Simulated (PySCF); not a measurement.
# Nb⁺: excitation energy in aug-cc-pVTZ-DK

Each state of niobium is computed at each level; their differences give the excitation energy. How far do the methods differ?

Program: PySCF 2.14.0. Level of theory: unrestricted determinants in a Gaussian basis, no spin-orbit coupling in the energies. These are calculated values, not measurements, unless marked.

## (1) The atom as given

* Element: niobium (Z = 41)
* Basis: aug-cc-pVTZ-DK (9s8p6d3f2g, 102 functions)
* Hamiltonian: scalar relativity by spin-free X2C-1e
* State 1: Nb⁺: [Kr] 4d3 5p1, one real determinant (an excited configuration)
* Needed too, but not shown: Nb⁺ [Kr] 4d4 (5D)
* Methods: UHF, LDA, PBE, PBE0, r2SCAN, CAM-B3LYP, MN15, revPBE, MP2
* Core shells frozen in the correlated runs: valence: [Kr] (for Nb⁺)

The outer shells:

Nb+ [Kr] 4d3 5p1
```
[Kr] core
4d [↑ ][↑ ][↑ ][  ][  ]
5p [↑ ][  ][  ]
```

The runs were made by one driver on top of PySCF. The scripts below give each run's settings (the driver also hands on starting orbitals that pick excited configurations), and the logs come from the driver's own runs. The driver starts from symmetry-adapted Hartree-Fock orbitals, holds the occupation by maximum overlap and uses a logarithmic radial grid for functionals, so a plain start would take other cycles.

The integrals over 102 functions and the set-up took 17 s of CPU time.

## (2) Nb⁺ [Kr] 4d3 5p1, method by method

#### UHF

input.py

```python
from pyscf import gto, scf, dft, mp, cc
import basis_set_exchange as bse
mol = gto.M(atom="Nb 0 0 0", charge=1, spin=4, symmetry="D2h",
            basis=gto.basis.parse(bse.get_basis("aug-cc-pVTZ-DK", elements=["Nb"], fmt="nwchem")),
            nucmod="G")
mf = scf.UHF(mol).sfx2c1e()
mf.irrep_nelec = {'Ag': (6, 6), 'B1g': (2, 1), 'B2g': (2, 1), 'B3g': (2, 1), 'B1u': (3, 3), 'B2u': (4, 3), 'B3u': (3, 3)}
mf.kernel()
```

Standard output:

```text
damping factor = 0
level_shift factor = 0
DIIS = <class 'pyscf.scf.diis.CDIIS'>
diis_start_cycle = 1
diis_space = 10
diis_damp = 0
SCF conv_tol = 1e-09
SCF conv_tol_grad = None
number electrons alpha = 22  beta = 18
cycle= 1 E= -3816.7673091885  delta_E= -0.00683  |g|= 0.0281  |ddm|= 0.0556
cycle= 2 E= -3816.76760402485  delta_E= -0.000295  |g|= 0.00618  |ddm|= 0.0144
cycle= 3 E= -3816.76762055043  delta_E= -1.65e-05  |g|= 0.000482  |ddm|= 0.007
cycle= 4 E= -3816.76762072185  delta_E= -1.71e-07  |g|= 0.000163  |ddm|= 0.002
cycle= 5 E= -3816.76762075286  delta_E= -3.1e-08  |g|= 2.52e-05  |ddm|= 0.00111
cycle= 6 E= -3816.76762075444  delta_E= -1.58e-09  |g|= 3.66e-06  |ddm|= 0.000325
cycle= 7 E= -3816.76762075447  delta_E= -3.14e-11  |g|= 8.12e-07  |ddm|= 2.37e-05
converged SCF energy = -3816.76762075447  <S^2> = 6.0047096  2S+1 = 5.0018835
```

It used 3.8 s of CPU time after the integrals (shared host).

The occupied shells:

| shell | electrons | mean orbital energy (eV) | spread (eV) | rms radius (bohr) |
| --- | --- | --- | --- | --- |
| 1s β | 1 | -19096.1 | 0 | 0.0415 |
| 1s α | 1 | -19096.0 | 0 | 0.0415 |
| 2s α | 1 | -2754.5 | 0 | 0.171 |
| 2s β | 1 | -2754.0 | 0 | 0.171 |
| 2p α | 3 | -2455.3 | 0.021 | 0.152 |
| 2p β | 3 | -2454.8 | 0.035 | 0.152 |
| 3s α | 1 | -500.65 | 0 | 0.471 |
| 3s β | 1 | -500.37 | 0 | 0.471 |
| 3p α | 3 | -399.93 | 0.016 | 0.478 |
| 3p β | 3 | -399.57 | 0.090 | 0.478 |
| 3d α | 5 | -235.05 | 0.857 | 0.473 |
| 3d β | 5 | -234.25 | 0.252 | 0.473 |
| 4s α | 1 | -85.136 | 0 | 1.24 |
| 4s β | 1 | -81.505 | 0 | 1.24 |
| 4p α | 3 | -56.481 | 0.026 | 1.39 |
| 4p β | 3 | -51.463 | 0.292 | 1.39 |
| 4d α | 3 | -18.641 | 0.163 | 2.05 |
| 5p α | 1 | -9.221 | 0 | 4.46 |

⟨S²⟩ = 6.005, ⟨L²⟩ = 14.06.

Spin-orbit constants on these orbitals (cm⁻¹; bare nucleus, screened nucleus, mean field): 4d 772.2, 583.8, n/a; 5p 789.2, 750.7, n/a. To first order in LS coupling the lowest level has J = 2 and lies 0.194 eV below the centre of the term.

⟨L²⟩ = 14.06 against 20 for a pure G term, so this real determinant mixes terms.

#### LDA

Changes to input.py:

```diff
@@ -5,3 +5,3 @@
             nucmod="G")
-mf = scf.UHF(mol).sfx2c1e()
+mf = dft.UKS(mol, xc="LDA,VWN").sfx2c1e()
 mf.irrep_nelec = {'Ag': (6, 6), 'B1g': (2, 1), 'B2g': (2, 1), 'B3g': (2, 1), 'B1u': (3, 3), 'B2u': (4, 3), 'B3u': (3, 3)}
```

Standard output:

```text
damping factor = 0
level_shift factor = 0
DIIS = <class 'pyscf.scf.diis.CDIIS'>
diis_start_cycle = 1
diis_space = 10
diis_damp = 0
SCF conv_tol = 1e-09
SCF conv_tol_grad = None
number electrons alpha = 22  beta = 18
XC functionals = LDA,VWN
    P. A. M. Dirac.,  Math. Proc. Cambridge Philos. Soc. 26, 376 (1930)
    F. Bloch.,  Z. Phys. 57, 545 (1929)
    S. H. Vosko, L. Wilk, and M. Nusair.,  Can. J. Phys. 58, 1200 (1980)
cycle= 1 E= -3814.206278526  delta_E= -0.0145  |g|= 0.0603  |ddm|= 1.01
cycle= 2 E= -3814.20656628457  delta_E= -0.000288  |g|= 0.0194  |ddm|= 0.128
cycle= 3 E= -3814.20659739109  delta_E= -3.11e-05  |g|= 0.00296  |ddm|= 0.0455
cycle= 4 E= -3814.20659994173  delta_E= -2.55e-06  |g|= 0.000187  |ddm|= 0.00797
cycle= 5 E= -3814.20659996073  delta_E= -1.9e-08  |g|= 3.13e-05  |ddm|= 0.000486
cycle= 6 E= -3814.20659996123  delta_E= -4.99e-10  |g|= 1.18e-06  |ddm|= 0.000118
converged SCF energy = -3814.20659996123  <S^2> = 6.0003415  2S+1 = 5.0001366
```

CPU time 2.4 s on a shared host, the integrals not counted.

#### PBE

Changes to input.py:

```diff
@@ -5,3 +5,3 @@
             nucmod="G")
-mf = dft.UKS(mol, xc="LDA,VWN").sfx2c1e()
+mf = dft.UKS(mol, xc="PBE").sfx2c1e()
 mf.irrep_nelec = {'Ag': (6, 6), 'B1g': (2, 1), 'B2g': (2, 1), 'B3g': (2, 1), 'B1u': (3, 3), 'B2u': (4, 3), 'B3u': (3, 3)}
```

Standard output:

```text
damping factor = 0
level_shift factor = 0
DIIS = <class 'pyscf.scf.diis.CDIIS'>
diis_start_cycle = 1
diis_space = 10
diis_damp = 0
SCF conv_tol = 1e-09
SCF conv_tol_grad = None
number electrons alpha = 22  beta = 18
XC functionals = PBE
    J. P. Perdew, K. Burke, and M. Ernzerhof.,  Phys. Rev. Lett. 77, 3865 (1996)
    J. P. Perdew, K. Burke, and M. Ernzerhof.,  Phys. Rev. Lett. 78, 1396 (1997)
    J. P. Perdew, K. Burke, and M. Ernzerhof.,  Phys. Rev. Lett. 77, 3865 (1996)
    J. P. Perdew, K. Burke, and M. Ernzerhof.,  Phys. Rev. Lett. 78, 1396 (1997)
cycle= 1 E= -3818.44463377726  delta_E= -0.0102  |g|= 0.0446  |ddm|= 0.801
cycle= 2 E= -3818.44484470131  delta_E= -0.000211  |g|= 0.0113  |ddm|= 0.188
cycle= 3 E= -3818.44485946419  delta_E= -1.48e-05  |g|= 0.000468  |ddm|= 0.0355
cycle= 4 E= -3818.4448595723  delta_E= -1.08e-07  |g|= 0.000419  |ddm|= 0.00896
cycle= 5 E= -3818.44485963055  delta_E= -5.83e-08  |g|= 2.16e-05  |ddm|= 0.00211
cycle= 6 E= -3818.44485963095  delta_E= -3.97e-10  |g|= 2.41e-06  |ddm|= 0.000305
converged SCF energy = -3818.44485963095  <S^2> = 6.0007868  2S+1 = 5.0003147
```

It used 4.1 s of CPU time after the integrals (shared host).

#### PBE0

Changes to input.py:

```diff
@@ -5,3 +5,3 @@
             nucmod="G")
-mf = dft.UKS(mol, xc="PBE").sfx2c1e()
+mf = dft.UKS(mol, xc="PBE0").sfx2c1e()
 mf.irrep_nelec = {'Ag': (6, 6), 'B1g': (2, 1), 'B2g': (2, 1), 'B3g': (2, 1), 'B1u': (3, 3), 'B2u': (4, 3), 'B3u': (3, 3)}
```

Standard output:

```text
damping factor = 0
level_shift factor = 0
DIIS = <class 'pyscf.scf.diis.CDIIS'>
diis_start_cycle = 1
diis_space = 10
diis_damp = 0
SCF conv_tol = 1e-09
SCF conv_tol_grad = None
number electrons alpha = 22  beta = 18
XC functionals = PBE0
    C. Adamo and V. Barone.,  J. Chem. Phys. 110, 6158 (1999)
    M. Ernzerhof and G. E. Scuseria.,  J. Chem. Phys. 110, 5029 (1999)
cycle= 1 E= -3818.51942012175  delta_E= -0.00676  |g|= 0.0257  |ddm|= 0.55
cycle= 2 E= -3818.51958656768  delta_E= -0.000166  |g|= 0.00518  |ddm|= 0.139
cycle= 3 E= -3818.51959707345  delta_E= -1.05e-05  |g|= 0.00193  |ddm|= 0.0413
cycle= 4 E= -3818.51959837433  delta_E= -1.3e-06  |g|= 0.000479  |ddm|= 0.011
cycle= 5 E= -3818.51959854269  delta_E= -1.68e-07  |g|= 3.14e-05  |ddm|= 0.00901
cycle= 6 E= -3818.51959854465  delta_E= -1.96e-09  |g|= 2.14e-06  |ddm|= 0.00111
cycle= 7 E= -3818.51959854466  delta_E= -7.28e-12  |g|= 3.47e-07  |ddm|= 5.03e-05
converged SCF energy = -3818.51959854466  <S^2> = 6.0013782  2S+1 = 5.0005512
```

CPU time 5.6 s on a shared host, the integrals not counted.

#### r2SCAN

Changes to input.py:

```diff
@@ -5,3 +5,3 @@
             nucmod="G")
-mf = dft.UKS(mol, xc="PBE0").sfx2c1e()
+mf = dft.UKS(mol, xc="R2SCAN").sfx2c1e()
 mf.irrep_nelec = {'Ag': (6, 6), 'B1g': (2, 1), 'B2g': (2, 1), 'B3g': (2, 1), 'B1u': (3, 3), 'B2u': (4, 3), 'B3u': (3, 3)}
```

Standard output:

```text
damping factor = 0
level_shift factor = 0
DIIS = <class 'pyscf.scf.diis.CDIIS'>
diis_start_cycle = 1
diis_space = 10
diis_damp = 0
SCF conv_tol = 1e-09
SCF conv_tol_grad = None
number electrons alpha = 22  beta = 18
XC functionals = R2SCAN
    J. W. Furness, A. D. Kaplan, J. Ning, J. P. Perdew, and J. Sun.,  J. Phys. Chem. Lett. 11, 8208-8215 (2020)
    J. W. Furness, A. D. Kaplan, J. Ning, J. P. Perdew, and J. Sun.,  J. Phys. Chem. Lett. 11, 9248-9248 (2020)
    J. W. Furness, A. D. Kaplan, J. Ning, J. P. Perdew, and J. Sun.,  J. Phys. Chem. Lett. 11, 8208-8215 (2020)
    J. W. Furness, A. D. Kaplan, J. Ning, J. P. Perdew, and J. Sun.,  J. Phys. Chem. Lett. 11, 9248-9248 (2020)
cycle= 1 E= -3818.82959582476  delta_E= -0.00882  |g|= 0.0381  |ddm|= 0.49
cycle= 2 E= -3818.82981484297  delta_E= -0.000219  |g|= 0.00904  |ddm|= 0.152
cycle= 3 E= -3818.82982628983  delta_E= -1.14e-05  |g|= 0.000475  |ddm|= 0.0348
cycle= 4 E= -3818.82982666136  delta_E= -3.72e-07  |g|= 0.000248  |ddm|= 0.0112
cycle= 5 E= -3818.82982668273  delta_E= -2.14e-08  |g|= 3.02e-05  |ddm|= 0.000989
cycle= 6 E= -3818.82982668333  delta_E= -6.06e-10  |g|= 2.69e-06  |ddm|= 0.000249
converged SCF energy = -3818.82982668333  <S^2> = 6.0021028  2S+1 = 5.0008411
```

CPU time 7.3 s on a shared host, the integrals not counted.

#### CAM-B3LYP

Changes to input.py:

```diff
@@ -5,3 +5,3 @@
             nucmod="G")
-mf = dft.UKS(mol, xc="R2SCAN").sfx2c1e()
+mf = dft.UKS(mol, xc="CAMB3LYP").sfx2c1e()
 mf.irrep_nelec = {'Ag': (6, 6), 'B1g': (2, 1), 'B2g': (2, 1), 'B3g': (2, 1), 'B1u': (3, 3), 'B2u': (4, 3), 'B3u': (3, 3)}
```

Standard output:

```text
damping factor = 0
level_shift factor = 0
DIIS = <class 'pyscf.scf.diis.CDIIS'>
diis_start_cycle = 1
diis_space = 10
diis_damp = 0
SCF conv_tol = 1e-09
SCF conv_tol_grad = None
number electrons alpha = 22  beta = 18
XC functionals = CAMB3LYP
    T. Yanai, D. P. Tew, and N. C. Handy.,  Chem. Phys. Lett. 393, 51 (2004)
cycle= 1 E= -3819.03983426502  delta_E= -0.00855  |g|= 0.0312  |ddm|= 0.789
cycle= 2 E= -3819.04011342059  delta_E= -0.000279  |g|= 0.0067  |ddm|= 0.146
cycle= 3 E= -3819.040134377  delta_E= -2.1e-05  |g|= 0.00136  |ddm|= 0.0403
cycle= 4 E= -3819.04013861404  delta_E= -4.24e-06  |g|= 0.000464  |ddm|= 0.0226
cycle= 5 E= -3819.04013880369  delta_E= -1.9e-07  |g|= 0.000114  |ddm|= 0.00328
cycle= 6 E= -3819.04013882289  delta_E= -1.92e-08  |g|= 5.08e-06  |ddm|= 0.00103
cycle= 7 E= -3819.04013882295  delta_E= -6.14e-11  |g|= 9.64e-07  |ddm|= 6.29e-05
converged SCF energy = -3819.04013882295  <S^2> = 6.0010537  2S+1 = 5.0004215
```

CPU time 24 s on a shared host, the integrals not counted.

#### MN15

Changes to input.py:

```diff
@@ -5,3 +5,3 @@
             nucmod="G")
-mf = dft.UKS(mol, xc="CAMB3LYP").sfx2c1e()
+mf = dft.UKS(mol, xc="MN15").sfx2c1e()
 mf.irrep_nelec = {'Ag': (6, 6), 'B1g': (2, 1), 'B2g': (2, 1), 'B3g': (2, 1), 'B1u': (3, 3), 'B2u': (4, 3), 'B3u': (3, 3)}
```

Standard output:

```text
damping factor = 0
level_shift factor = 0
DIIS = <class 'pyscf.scf.diis.CDIIS'>
diis_start_cycle = 1
diis_space = 10
diis_damp = 0
SCF conv_tol = 1e-09
SCF conv_tol_grad = None
number electrons alpha = 22  beta = 18
XC functionals = MN15
    H. S. Yu, X. He, S. L. Li, and D. G. Truhlar.,  Chem. Sci. 7, 5032-5051 (2016)
    H. S. Yu, X. He, S. L. Li, and D. G. Truhlar.,  Chem. Sci. 7, 5032-5051 (2016)
cycle= 1 E= -3821.37308609365  delta_E= -0.0279  |g|= 0.0659  |ddm|= 1.64
cycle= 2 E= -3821.3736214939  delta_E= -0.000535  |g|= 0.0151  |ddm|= 0.152
cycle= 3 E= -3821.37364814821  delta_E= -2.67e-05  |g|= 0.00146  |ddm|= 0.023
cycle= 4 E= -3821.37365015006  delta_E= -2e-06  |g|= 0.000679  |ddm|= 0.0102
cycle= 5 E= -3821.37365046477  delta_E= -3.15e-07  |g|= 8.37e-05  |ddm|= 0.00184
cycle= 6 E= -3821.37365048323  delta_E= -1.85e-08  |g|= 3.74e-05  |ddm|= 0.00113
cycle= 7 E= -3821.37365048621  delta_E= -2.98e-09  |g|= 6.94e-06  |ddm|= 0.000671
cycle= 8 E= -3821.3736504863  delta_E= -8.5e-11  |g|= 7.6e-06  |ddm|= 0.000288
converged SCF energy = -3821.3736504863  <S^2> = 6.0008763  2S+1 = 5.0003505
```

CPU time 11 s on a shared host, the integrals not counted.

#### revPBE

Changes to input.py:

```diff
@@ -5,3 +5,3 @@
             nucmod="G")
-mf = dft.UKS(mol, xc="MN15").sfx2c1e()
+mf = dft.UKS(mol, xc="PBE_R,PBE").sfx2c1e()
 mf.irrep_nelec = {'Ag': (6, 6), 'B1g': (2, 1), 'B2g': (2, 1), 'B3g': (2, 1), 'B1u': (3, 3), 'B2u': (4, 3), 'B3u': (3, 3)}
```

Standard output:

```text
damping factor = 0
level_shift factor = 0
DIIS = <class 'pyscf.scf.diis.CDIIS'>
diis_start_cycle = 1
diis_space = 10
diis_damp = 0
SCF conv_tol = 1e-09
SCF conv_tol_grad = None
number electrons alpha = 22  beta = 18
XC functionals = PBE_R,PBE
    Y. Zhang and W. Yang.,  Phys. Rev. Lett. 80, 890 (1998)
    J. P. Perdew, K. Burke, and M. Ernzerhof.,  Phys. Rev. Lett. 77, 3865 (1996)
    J. P. Perdew, K. Burke, and M. Ernzerhof.,  Phys. Rev. Lett. 78, 1396 (1997)
cycle= 1 E= -3818.65949529384  delta_E= -0.00964  |g|= 0.0421  |ddm|= 0.761
cycle= 2 E= -3818.65970464449  delta_E= -0.000209  |g|= 0.01  |ddm|= 0.225
cycle= 3 E= -3818.65972054727  delta_E= -1.59e-05  |g|= 0.00142  |ddm|= 0.0416
cycle= 4 E= -3818.65972129776  delta_E= -7.5e-07  |g|= 0.00043  |ddm|= 0.00881
cycle= 5 E= -3818.65972137639  delta_E= -7.86e-08  |g|= 3.13e-05  |ddm|= 0.00765
cycle= 6 E= -3818.65972137715  delta_E= -7.59e-10  |g|= 3.91e-06  |ddm|= 0.000395
converged SCF energy = -3818.65972137715  <S^2> = 6.0008952  2S+1 = 5.0003581
```

CPU time 3.8 s on a shared host, the integrals not counted.

#### MP2 (valence)

Changes to input.py:

```diff
@@ -5,4 +5,5 @@
             nucmod="G")
-mf = dft.UKS(mol, xc="PBE_R,PBE").sfx2c1e()
+mf = scf.UHF(mol).sfx2c1e()
 mf.irrep_nelec = {'Ag': (6, 6), 'B1g': (2, 1), 'B2g': (2, 1), 'B3g': (2, 1), 'B1u': (3, 3), 'B2u': (4, 3), 'B3u': (3, 3)}
 mf.kernel()
+mp.UMP2(mf, frozen=18).kernel()
```

No log was kept for this step.

CPU time 0.47 s on a shared host, the integrals not counted.

With 4 electrons correlated, the MP2 correlation energy is -0.02472 hartree (-0.02472 same spin, 0.00000 opposite spin); the SCS form gives -0.00824. Largest pairs of shells: 4d-4d -0.0150, 4d-5p -0.0097, 5p-5p 0.0000.

Radial density 4πr²ρ of Nb⁺ at UHF, without picture-change correction:

| r (bohr) | density | spin density |
| --- | --- | --- |
| 0.000500 | 0.346 | 0.000 |
| 0.000841 | 0.832 | 0.000 |
| 0.00141 | 1.97 | 0.000 |
| 0.00238 | 4.52 | 0.000 |
| 0.00400 | 9.90 | 0.000 |
| 0.00673 | 20.0 | -0.001 |
| 0.0113 | 35.4 | -0.001 |
| 0.0190 | 49.6 | -0.001 |
| 0.0320 | 49.7 | -0.001 |
| 0.0539 | 43.5 | 0.001 |
| 0.0906 | 59.5 | 0.023 |
| 0.152 | 54.0 | 0.149 |
| 0.256 | 40.4 | 0.338 |
| 0.431 | 42.9 | 0.122 |
| 0.726 | 12.3 | 0.225 |
| 1.22 | 9.69 | 1.622 |
| 2.05 | 2.73 | 1.392 |
| 3.45 | 0.538 | 0.521 |
| 5.81 | 0.123 | 0.123 |
| 9.77 | 0.00259 | 0.003 |

## (3) The energy differences

Excitation energy: Nb⁺ [Kr] 4d4 (5D) → Nb⁺ [Kr] 4d3 5p1 (high-spin determinant).

| method | value (eV) |
| --- | --- |
| UHF | 3.917 |
| LDA | 4.562 |
| PBE0 | 4.412 |
| CAM-B3LYP | 4.406 |
| MN15 | 4.514 |
| revPBE | 4.366 |
| MP2 (valence) | 4.198 |
| SCS-MP2 (valence) | 4.011 |

A first-order spin-orbit estimate (lowest level to lowest level, LS coupling) adds -0.097 eV. The determinant of Nb+ mixes LS terms, which raises its energy at the Hartree-Fock and MP2 levels.

The differences also use runs on Nb⁺ [Kr] 4d4 (5D), which are not shown here.

## (4) Outcome

| quantity | value |
| --- | --- |
| excitation energy, Nb⁺ → [Kr] 4d3 5p1 | UHF 3.917, MP2 (valence) 4.198 eV |

What this shows: The methods span 0.645 eV, from UHF (3.917) to LDA (4.562). No reference value is at hand in this session. All values hold for this basis alone; no basis-set limit was taken.
